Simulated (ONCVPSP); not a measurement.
# Pseudopotential generation for Mg: ONCV, PBE

Do these settings give a usable potential? It is generated, then checked for transferability, scattering, ghosts and hardness.

The numbers are computed with ONCVPSP 4.0.1 (PBE, scalar-relativistic, spin-unpolarised reference atom).

### 1 Starting point

The settings as typed:

- element: magnesium (Mg, Z = 12)
- type: optimised norm-conserving Vanderbilt (ONCV)
- frozen core: [He]
- valence charge: 10
- reference configuration: 2s2 2p6 3s2
- partial waves: 2s+3s: rc 1.10 bohr, ncon 5, nbas 8, qcut 8.6 1/bohr, 2 projectors; 2p: rc 1.20 bohr, ncon 4, nbas 7, qcut 9.2 1/bohr, 2 projectors, debl 2.2 Ha; d scattering state at 0.31 Ha: rc 1.10 bohr, ncon 4, nbas 8, qcut 9.9 1/bohr, 2 projectors, debl 3.4 Ha
- local potential: polynomial inside 0.90 bohr (lpopt 5, dvloc0 4 Ha)
- core correction: Teter function, fcfact 4.25, rcfact 1.55

The outer shells as boxes (Hund's rule for the drawing; the calculation is spin-unpolarised):

```
[He] core
2s [↑↓]
2p [↑↓][↑↓][↑↓]
3s [↑↓]
```

The nodes and maxima of the atom's own shells, from an earlier all-electron run, set the scale for the radii.

All-electron outer shells of the reference configuration (PBE, scalar-relativistic, ld1.x):

```json
{"shell": "1s", "level (eV)": "-1259.65", "outermost node (bohr)": "–", "outermost maximum (bohr)": "0.09"}
{"shell": "2s", "level (eV)": "-79.85", "outermost node (bohr)": "0.18", "outermost maximum (bohr)": "0.54"}
{"shell": "2p", "level (eV)": "-46.61", "outermost node (bohr)": "–", "outermost maximum (bohr)": "0.48"}
{"shell": "3s", "level (eV)": "-4.70", "outermost node (bohr)": "0.90", "outermost maximum (bohr)": "2.56"}
{"shell": "3p", "level (eV)": "-1.33", "outermost node (bohr)": "0.96", "outermost maximum (bohr)": "3.46"}
```

### 2 Generation

Mg.dat reads:

```
# ATOM AND REFERENCE CONFIGURATION
# atsym  z   nc   nv     iexc    psfile
  Mg 12.00    1    3        4      upf
#
#   n    l    f
    1    0    2.00
    2    0    2.00
    2    1    6.00
    3    0    2.00
#
# PSEUDOPOTENTIAL AND OPTIMIZATION
# lmax
    2
#
#   l,   rc,      ep,       ncon, nbas, qcut
    0    1.10    0.00    5    8    8.60
    1    1.20    0.00    4    7    9.20
    2    1.10    0.31    4    8    9.90
#
# LOCAL POTENTIAL
# lloc, lpopt,  rc(5),   dvloc0
    4    5    0.90    4.00
#
# VANDERBILT-KLEINMAN-BYLANDER PROJECTORs
# l, nproj, debl
    0    2    0.80
    1    2    2.20
    2    2    3.40
#
# MODEL CORE CHARGE
# icmod, fcfact, rcfact
    3    4.25    1.55
#
# LOG DERIVATIVE ANALYSIS
# epsh1, epsh2, depsh
   -4.00    5.00    0.02
#
# OUTPUT GRID
# rlmax, drl
    6.00    0.01
#
# TEST CONFIGURATIONS
# ncnf
    4
# nvcnf
#   n    l    f
    3
    2    0    2.00
    2    1    6.00
    3    0    1.00
#
    3
    2    0    2.00
    2    1    6.00
    3    0    0.00
#
    3
    2    0    2.00
    2    1    6.00
    3    0    1.50
#
    4
    2    0    2.00
    2    1    6.00
    3    0    0.00
    3    1    1.00
#
```

On the command line:

```console
$ oncvpsp.x < Mg.dat > Mg.out
```

Output in Mg.out (without the consistency checks and plot data):

```text
ONCVPSP  (Optimized Norm-Conservinng Vanderbilt PSeudopotential)
scalar-relativistic version 4.0.1

#   n    l    f        energy (Ha)
    1    0    2.00    -4.6291303E+01
    2    0    2.00    -2.9342667E+00
    2    1    6.00    -1.7130252E+00
    3    0    2.00    -1.7292380E-01

Reference configufation results
  iterations    25
  all-electron total energy (Ha)   -2.00279817D+02

Begin loop to  construct optimized pseudo wave functions
and semi-local pseudopoentials for all angular momenta

Calculating optimized projector #   1

 for l=   0

    Fraction of norm inside rc  0.896571
    Optimizing pswf for qcut=   8.60 a_B^-1,  ecut=  37.00 Ha
    Residual kinetic energy error=  2.78D-04 Ha

    Energy error per electron        Cutoff
         Ha          eV             Ha
         0.01000     0.27211       14.73
         0.00100     0.02721       20.28
         0.00010     0.00272       98.06
         0.00001     0.00027      137.23

Calculating optimized projector #   2

 for l=   0

    Fraction of norm inside rc  0.023981
    Optimizing pswf for qcut=   8.60 a_B^-1,  ecut=  37.00 Ha
    Residual kinetic energy error=  5.44D-05 Ha

    Energy error per electron        Cutoff
         Ha          eV             Ha
         0.01000     0.27211        9.28
         0.00100     0.02721       14.34
         0.00010     0.00272       31.45
         0.00001     0.00027       73.39

   Wellstate for l =  1  n =  3
     eigenvalue =   0.4870
     asymptotic potential =   0.9870
     half-point radius =  2.5055

Calculating optimized projector #   1

 for l=   1

    Fraction of norm inside rc  0.907960
    Optimizing pswf for qcut=   9.19 a_B^-1,  ecut=  42.20 Ha
    Residual kinetic energy error=  1.55D-03 Ha

    Energy error per electron        Cutoff
         Ha          eV             Ha
         0.01000     0.27211       35.94
         0.00100     0.02721       48.31
         0.00010     0.00272      101.70
         0.00001     0.00027      143.88

Calculating optimized projector #   2

 for l=   1

    Fraction of norm inside rc  0.078862
    Optimizing pswf for qcut=   9.19 a_B^-1,  ecut=  42.20 Ha
    Residual kinetic energy error=  1.20D-03 Ha

    Energy error per electron        Cutoff
         Ha          eV             Ha
         0.01000     0.27211       33.73
         0.00100     0.02721       43.02
         0.00010     0.00272       98.58
         0.00001     0.00027      130.70

   Wellstate for l =  2  n =  3
     eigenvalue =   0.3100
     asymptotic potential =   0.8100
     half-point radius =  5.4101

   Wellstate for l =  2  n =  5
     eigenvalue =   3.7100
     asymptotic potential =   4.2100
     half-point radius =  3.1170

Calculating optimized projector #   1

 for l=   2

    Fraction of norm inside rc  0.007164
    Optimizing pswf for qcut=   9.90 a_B^-1,  ecut=  48.98 Ha
    Residual kinetic energy error=  9.50D-07 Ha

    Energy error per electron        Cutoff
         Ha          eV             Ha
         0.01000     0.27211        3.88
         0.00100     0.02721       13.05
         0.00010     0.00272       26.78
         0.00001     0.00027       37.61

Calculating optimized projector #   2

 for l=   2

    Fraction of norm inside rc  0.096539
    Optimizing pswf for qcut=   9.90 a_B^-1,  ecut=  48.98 Ha
    Residual kinetic energy error=  9.65D-05 Ha

    Energy error per electron        Cutoff
         Ha          eV             Ha
         0.01000     0.27211       24.43
         0.00100     0.02721       37.93
         0.00010     0.00272       48.79
         0.00001     0.00027       84.48

Construct Vanderbilt / Kleinmman-Bylander projectors

B matrix Hermiticity error, ll=   0
   1   2    1.5416E-04

  Orthonormal projector coefficients  3.0165E+00 -1.7868E+00

B matrix Hermiticity error, ll=   1
   1   2    1.8243E-04

  Orthonormal projector coefficients -1.0355E+01 -3.6763E+00

B matrix Hermiticity error, ll=   2
   1   2   -2.0541E-05

  Orthonormal projector coefficients -5.8118E+00 -1.1446E+00

Model core correction analysis
  based on d2Exc/dn_idn_j

d2excae - all-electron derivatives

   -6.949169D-02   -6.204723D-02   -2.745356D-03
   -6.204847D-02   -6.473495D-02   -3.115127D-03
   -2.744662D-03   -3.114430D-03   -3.726933D-02

d2excps - pseudofunction derivatives with no core correction

   -7.317439D-02   -6.237189D-02   -3.157639D-03
   -6.237244D-02   -6.291359D-02   -2.991776D-03
   -3.157663D-03   -2.991075D-03   -3.729154D-02

rms 2nd derivative error    1.392898E-03

rmatch, rhocmatch    0.2422   46.2164

Teter function model core charge with specified parameters

d2excps - pseudofunction derivatives with core correction

   -6.393869D-02   -6.116449D-02   -2.673608D-03
   -6.116418D-02   -6.303681D-02   -2.919837D-03
   -2.672886D-03   -2.919132D-03   -3.726633D-02

rms 2nd derivative error    1.982347E-03

Pseudoatom total energy  -61.183066

Diagnostic tests using Vanderbilt-Kleinman-Bylander pseudopotentials
  1 or more projectors used as specified by nproj input data

   l    rcore       rmatch      e in        delta e   norm test  slope test

   0   1.1004035   1.1338141  -2.9342667   0.0000011   1.0001303   1.0001293
   0   1.1004035   1.1338141  -0.1729238   0.0000035   1.0000434   1.0000376

   1   1.2037094   1.2402566  -1.7130252  -0.0000053   1.0001109   1.0001206
   1   1.2037094   1.2402566   0.4869748   0.0000158   1.0001717   1.0001717

   2   1.1004035   1.1338141   0.3100000   0.0000273   1.0000694   1.0000694
   2   1.1004035   1.1338141   3.7100000   0.0000630   1.0001812   1.0001812

 Testing for bound ghosts
   n   l    E NL Schr. Eq   E Basis Diag.   E Cutoff

   1   0       -2.934266       -2.934201    217.26
   2   0       -0.172920        0.193592    217.26

   2   1       -1.713030       -1.712867    153.95

 Testing for highly-localized positive-energy ghosts
       l    <radius>/rc     E Basis Diag.   E Cutoff

Test configuration 0

   n   l     f        eae           eps        diff
   1   0  2.0000  -46.29130288
   2   0  2.0000   -2.93426666   -2.93426551    1.14D-06
   2   1  6.0000   -1.71302518   -1.71303049   -5.31D-06
   3   0  2.0000   -0.17292380   -0.17292031    3.49D-06

    Total energies and differences
      AE_ref= -2.00279817D+02  AE_tst= -2.00279817D+02  dif=  0.00D+00
      PS_ref= -6.11830658D+01  PS_tst= -6.11830658D+01  dif=  5.19D-13
      PSP excitation error= -5.19D-13

Test configuration 1

   n   l     f        eae           eps        diff
   1   0  2.0000  -46.63013699
   2   0  2.0000   -3.26756754   -3.26825019   -6.83D-04
   2   1  6.0000   -2.04605563   -2.04613333   -7.77D-05
   3   0  1.0000   -0.41813532   -0.41815784   -2.25D-05

    Total energies and differences
      AE_ref= -2.00279817D+02  AE_tst= -1.99987287D+02  dif=  2.93D-01
      PS_ref= -6.11830658D+01  PS_tst= -6.08905242D+01  dif=  2.93D-01
      PSP excitation error= -1.18D-05

Test configuration 2

   n   l     f        eae           eps        diff
   1   0  2.0000  -47.04686345
   2   0  2.0000   -3.67376858   -3.67591292   -2.14D-03
   2   1  6.0000   -2.45137639   -2.45187881   -5.02D-04

    Total energies and differences
      AE_ref= -2.00279817D+02  AE_tst= -1.99435128D+02  dif=  8.45D-01
      PS_ref= -6.11830658D+01  PS_tst= -6.03382849D+01  dif=  8.45D-01
      PSP excitation error= -9.22D-05

Test configuration 3

   n   l     f        eae           eps        diff
   1   0  2.0000  -46.45005748
   2   0  2.0000   -3.09087706   -3.09113740   -2.60D-04
   2   1  6.0000   -1.86953323   -1.86955860   -2.54D-05
   3   0  1.5000   -0.29104377   -0.29104663   -2.86D-06

    Total energies and differences
      AE_ref= -2.00279817D+02  AE_tst= -2.00164272D+02  dif=  1.16D-01
      PS_ref= -6.11830658D+01  PS_tst= -6.10675191D+01  dif=  1.16D-01
      PSP excitation error= -2.30D-06

Test configuration 4

   n   l     f        eae           eps        diff
   1   0  2.0000  -46.69817191
   2   0  2.0000   -3.33455652   -3.33646220   -1.91D-03
   2   1  6.0000   -2.11235916   -2.11349651   -1.14D-03
   3   1  1.0000   -0.28692889   -0.28695689   -2.80D-05

    Total energies and differences
      AE_ref= -2.00279817D+02  AE_tst= -1.99826784D+02  dif=  4.53D-01
      PS_ref= -6.11830658D+01  PS_tst= -6.07299787D+01  dif=  4.53D-01
      PSP excitation error= -5.39D-05
```

Run time: 3 s. Hardware: 1 thread, shared host.

Partial waves on a coarse radial grid (AE all-electron, PS pseudo):

```
r (bohr)    2s AE   2s PS   2p AE   2p PS
   0.060  -0.5565  0.2011  0.1355  0.0363
   0.120  -0.3854  0.3964  0.3883  0.1403
   0.180   0.0048  0.5795  0.6386  0.2983
   0.240   0.4042  0.7444  0.8431  0.4906
   0.300   0.7336  0.8854  0.9914  0.6948
   0.360   0.9735  0.9989  1.0871  0.8885
   0.420   1.1279  1.0831  1.1374  1.0531
   0.480   1.2104  1.1381  1.1516  1.1742
   0.540   1.2375  1.1654  1.1389  1.2448
   0.600   1.2240  1.1666  1.1069  1.2636
   0.660   1.1818  1.1437  1.0616  1.2351
   0.720   1.1208  1.0997  1.0076  1.1694
   0.780   1.0483  1.0388  0.9485  1.0792
   0.840   0.9700  0.9667  0.8871  0.9788
   0.900   0.8897  0.8889  0.8252  0.8799
   0.960   0.8103  0.8101  0.7642  0.7908
   1.020   0.7337  0.7336  0.7051  0.7148
   1.080   0.6611  0.6610  0.6486  0.6507
   1.140   0.5932  0.5931  0.5949  0.5950
   1.200   0.5304  0.5303  0.5446  0.5445
   1.260   0.4728  0.4728  0.4975  0.4974
   1.320   0.4204  0.4203  0.4537  0.4536
   1.380   0.3729  0.3728  0.4131  0.4130
   1.440   0.3301  0.3301  0.3757  0.3756
   1.500   0.2917  0.2917  0.3412  0.3412
   1.560   0.2574  0.2573  0.3096  0.3095
```

Densities times 4π (e/bohr³); a dash where the program caps the true core:

```
r (bohr)  pseudo valence  true core  model core
   0.060           25.86          –       181.1
   0.180           38.26      191.3       93.39
   0.300           50.43      12.75       22.49
   0.420           51.58      0.896       1.807
   0.540           41.52    0.06678    0.006673
   0.660           27.15   0.005072     0.00285
   0.780           15.07  0.0004006   8.612e-05
   0.900           7.688  3.197e-05   2.947e-05
   1.020           3.998   2.64e-06   1.927e-05
   1.140           2.225  2.045e-07           0
   1.260             1.3          0           0
   1.380          0.7957          0           0
   1.500          0.5193          0           0
```

### 3 Transferability, from the output's test configurations

The tests as a table, with energies relative to 2s2 2p6 3s2.

| valence configuration | charge | ΔE all-electron (eV) | error AE − PS (meV) |
| --- | --- | --- | --- |
| 2s2 2p6 3s1 | +1 | 7.960 | -0.3 |
| 2s2 2p6 3s0 | +2 | 22.985 | -2.5 |
| 2s2 2p6 3s1.5 | +0.5 | 3.144 | -0.1 |
| 2s2 2p6 3s0 3p1 | +1 | 12.328 | -1.5 |

### 4 Logarithmic derivatives

Taken from the files of the generation run. The phase is arctan(r·R′/R) of the radial function R, unwrapped, with energies in Ha. A pole is an energy at which the radial function vanishes at the test radius. The pseudo phase is shifted by a multiple of π to meet the all-electron one at the reference energy. Levels narrower than the energy grid can be missing from the poles. The last column is the largest difference on the grid between −0.5 and +0.5 Ha.

| channel | radius (bohr) | reference (Ha) | poles AE | poles PS | window around the reference with phases within 0.05 rad (Ha) | largest difference near zero (rad) |
| --- | --- | --- | --- | --- | --- | --- |
| s | 1.11 | -0.17 | -1.90 | -1.90 | the whole range | 0.000 |
| p | 1.22 | -1.71 | -1.11 | -1.11 | the whole range | 0.000 |
| d | 1.11 | 0.31 | none | none | the whole range | 0.000 |

Phases (rad) along the scan:

```
E (Ha)    s AE    s PS    p AE    p PS
 -3.98  -0.159  -0.158   1.026   1.026
 -3.50  -0.814  -0.814   0.908   0.908
 -3.02  -1.204  -1.204   0.679   0.680
 -2.54  -1.412  -1.412   0.134   0.134
 -2.06  -1.539  -1.539  -0.800  -0.800
 -1.58  -1.628  -1.628  -1.335  -1.335
 -1.10  -1.699  -1.699  -1.574  -1.574
 -0.62  -1.762  -1.762  -1.717  -1.717
 -0.14  -1.823  -1.823  -1.831  -1.831
  0.34  -1.887  -1.887  -1.943  -1.943
  0.82  -1.960  -1.960  -2.075  -2.075
  1.30  -2.049  -2.049  -2.254  -2.253
  1.78  -2.162  -2.162  -2.519  -2.518
  2.26  -2.317  -2.317  -2.915  -2.912
  2.74  -2.535  -2.536  -3.392  -3.387
  3.22  -2.839  -2.840  -3.793  -3.787
  3.70  -3.211  -3.213  -4.058  -4.052
  4.18  -3.571  -3.574  -4.228  -4.222
  4.66  -3.853  -3.855  -4.341  -4.336
```

### 5 Convergence and ghost test

Read off the output, the cutoffs (Ha) at which the residual kinetic energy of the hardest occupied pseudo-wave falls to 1 and 0.1 mHa per electron: 48 Ha and 102 Ha.

The program's own ghost test: no bound ghost flagged; no localised positive-energy state flagged.

Cutoff (Ha) at which the first wave of each channel reaches a given error (Ha per electron):

```
  error      s      p     d
1.0e-02   14.7   35.9   3.9
3.2e-03   17.2   39.6   7.7
1.0e-03   20.3   48.3  13.0
3.2e-04   35.6   89.4  20.0
1.0e-04   98.1  101.7  26.8
3.2e-05  123.3  111.2  32.5
1.0e-05  137.2  143.9  37.6
```

### 6 Summary of results

| quantity | value |
| --- | --- |
| cutoffs for 1 and 0.1 mHa per electron, occupied waves | 48 Ha and 102 Ha |
| bound ghosts | none found |
| GHOST(+) flags | none at low energy |
| largest test error (AE − PS) | -2.5 meV, for 2s2 2p6 3s0 |
| largest phase difference near zero energy, channels read | 0.000 rad |
| rms error of d²Exc/dn², without and with the model core | 1.39 and 1.98 mHa |

In words: By total energies transferability is very good: the largest error is 2.5 meV on 23.0 eV, for 2s2 2p6 3s0. The potential is hard: the looser tolerance needs 48 Ha. At the looser tolerance the 2p wave is the slowest; 2s needs 20 Ha. No bound ghost shows below the valence levels. Near zero energy the phases of the channels with partial waves agree within 0.001 rad. These are tests on the free atom; a crystal test is still owed.
